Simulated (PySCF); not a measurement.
# SiCl3 (SMILES Cl[Si](Cl)Cl): USVWN5/def2-SVPD

What is the vertical ionisation energy of SiCl3 at USVWN5/def2-SVPD? Input form: a Python script.

Program for the calculation: PySCF 2.14.0.

### Step 1. Starting point

SiCl3 has 4 atoms, charge 0, and is taken as a doublet. As SMILES, `Cl[Si](Cl)Cl`. The coordinates come from a PBE0-D4/def2-TZVP relaxation.

Bond lengths: Cl1–Si2 2.043 Å, Si2–Cl3 2.043 Å, Si2–Cl4 2.043 Å. Angles: Cl1–Si2–Cl3 109.4°, Cl1–Si2–Cl4 109.4°, Cl3–Si2–Cl4 109.5°.

### Step 2. A single-point energy at USVWN5/def2-SVPD

Contents of run.py:

```python
from pyscf import gto, dft

mol = gto.M(
    atom='''
Cl    -2.881454    -1.117962     1.946607
Si     0.219397     0.735859     0.586949
Cl     3.202519    -1.707934     0.413850
Cl    -0.540462     2.089848    -2.947406
''',
    verbose=3,
    unit='bohr',
    spin=1,
    basis='def2-svpd',
    charge=0,
    max_memory=1860,
)

mf = dft.UKS(mol, xc='svwn')
mf.conv_tol = 1e-10
mf.grids.level = 4
mf.kernel()
if not mf.converged:
    mf = mf.newton().run(mf.mo_coeff, mf.mo_occ)

etot = mf.e_tot
print('E = %.10f Eh' % etot)
```

The run is started by

```console
$ OMP_NUM_THREADS=1 python run.py
```

The log of the run:

```text
converged SCF energy = -1664.1002420886  <S^2> = 0.75105401  2S+1 = 2.0010537
E = -1664.1002420886 Eh
```

It took 11 s on 1 thread of Arm Neoverse V2, shared host; peak memory 0.35 GiB.

### Step 3. The singlet cation

Contents of input.xyz:

```xyz
4
Cl3Si
Cl    -1.524800    -0.591600     1.030100
Si     0.116100     0.389400     0.310600
Cl     1.694700    -0.903800     0.219000
Cl    -0.286000     1.105900    -1.559700
```

Contents of run.py:

```python
from pyscf import gto, dft

molecule = gto.Mole()
molecule.atom = 'input.xyz'
molecule.verbose = 3
molecule.basis = 'def2-svpd'
molecule.max_memory = 1860
molecule.charge = 1
molecule.build()

mf = dft.RKS(molecule, xc='svwn')
mf.conv_tol = 1e-10
mf.grids.level = 4
mf.kernel()
if not mf.converged:
    mf = mf.newton().run(mf.mo_coeff, mf.mo_occ)

energy = mf.e_tot
print('E = %.10f Eh' % energy)
```

The run is started by

```console
$ OMP_NUM_THREADS=1 python run.py
```

The log of the run:

```text
converged SCF energy = -1663.76704856073
E = -1663.7670485607 Eh
```

Wall time 6.6 s (1 thread of Arm Neoverse V2, shared host); peak memory 0.35 GiB.

### Step 4. What came out

At USVWN5/def2-SVPD:

| quantity | value |
| --- | --- |
| doublet SiCl3: total energy | -1664.10024 Eh |
| doublet SiCl3: dipole moment | 0.49 D |
| doublet SiCl3: HOMO energy (highest over α and β) | -6.00 eV |
| doublet SiCl3: LUMO energy (lowest over α and β) | -4.87 eV |
| doublet SiCl3: ⟨S²⟩ | 0.751 |
| singlet cation: total energy | -1663.76705 Eh |
| singlet cation: HOMO energy | -13.92 eV |
| singlet cation: LUMO energy | -12.06 eV |
| singlet cation: HOMO–LUMO gap | 1.86 eV |
| vertical ionisation energy (to the singlet cation) | 9.067 eV |

What this shows: The vertical ionisation energy comes to 9.07 eV (209 kcal/mol). Only the singlet of the ionised species was computed; a triplet could lie lower. Mulliken charges (doublet SiCl3) run from -0.35 on Cl4 to +1.04 on Si2; in a basis this large or diffuse they mean little.
